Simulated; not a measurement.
# CsEuCl3: the cost of one run

Program: an electronic-structure code. Level of theory: DFT PBE+U (U_eff = 6 eV on Eu 4f), scalar-relativistic, plane waves, PAW. These are calculated values, not measurements.

### 1 Starting point

The structure is tetragonal, space group P4/mbm (No. 127). Conventional cell: a = 7.908 Å, b = 7.908 Å, c = 5.597 Å, α = 90.00°, β = 90.00°, γ = 90.00°. Around Cs (site symmetry mmm) lie 12 Cl at 3.73 to 4.20 Å. Eu (site symmetry 4/m) has 6 Cl at 2.80 to 2.82 Å as nearest neighbours. Around Cl (site symmetry 4/m) lie 2 Eu at 2.80 Å and 4 Cs at 3.95 Å. Cl (site symmetry m2m) is surrounded by 2 Eu at 2.82 Å and 2 Cs at 3.73 Å.

Structure file:

```cif
data_structure
_symmetry_space_group_name_H-M 'P4/mbm'
_symmetry_Int_Tables_number 127
_cell_length_a 7.9081
_cell_length_b 7.9081
_cell_length_c 5.5969
_cell_angle_alpha 90.000
_cell_angle_beta 90.000
_cell_angle_gamma 90.000
_cell_volume 350.02
loop_
_atom_site_label
_atom_site_type_symbol
_atom_site_symmetry_multiplicity
_atom_site_Wyckoff_symbol
_atom_site_fract_x
_atom_site_fract_y
_atom_site_fract_z
_atom_site_occupancy
Cs1 Cs 2 c 0.00000 0.50000 0.50000 1
Eu1 Eu 2 a 0.50000 0.50000 0.00000 1
Cl1 Cl 2 b 0.50000 0.50000 0.50000 1
Cl2 Cl 4 g 0.77956 0.27956 0.00000 1
```

The moments start at Eu 7.00 μB.

### 2 First run, at the start cell

input.yaml

```yaml
crystal:
  lattice:
    - [7.9081, 0.0, 0.0]
    - [0.0, 7.9081, 0.0]
    - [0.0, 0.0, 5.5969]
  atoms:
    - { symbol: Cs, position: [0.0, 0.5, 0.5] }
    - { symbol: Cs, position: [0.5, 0.0, 0.5] }
    - { symbol: Eu, position: [0.5, 0.5, 0.0], spin: 7.0 }
    - { symbol: Eu, position: [0.0, 0.0, 0.0], spin: 7.0 }
    - { symbol: Cl, position: [0.5, 0.5, 0.5] }
    - { symbol: Cl, position: [0.0, 0.0, 0.5] }
    - { symbol: Cl, position: [0.779557, 0.279557, 0.0] }
    - { symbol: Cl, position: [0.220443, 0.720443, 0.0] }
    - { symbol: Cl, position: [0.279557, 0.220443, 0.0] }
    - { symbol: Cl, position: [0.720443, 0.779557, 0.0] }
basis:
  ecutwfc: 420
  ecutrho_ratio: 4
kpoints:
  mp_grid: { grid: [2, 2, 3] }
hamiltonian:
  xc: pbe
  hubbard: { sites: [{ species: Eu, l: f, u_eff: 6.0 }] }
scf:
  occupations: { method: gaussian, width: 0.05 }
output:
  forces: true
  stress: true
  eigenvalues: true
  populations: true
  hubbard: { sites: [{ species: Eu, l: f }] }
magnetization:
  spin_polarized: true
```

Command:

```console
$ dft run input.yaml --threads 8 --pin off --max-ram 22528MiB --backend cpu --events-out ev --progress --plain --runs-dir out
```

Q: Estimate wall time and peak memory on 8 threads of Intel Xeon at 2.70GHz, shared host.

About 17 s, with a peak of 1.4 GiB.
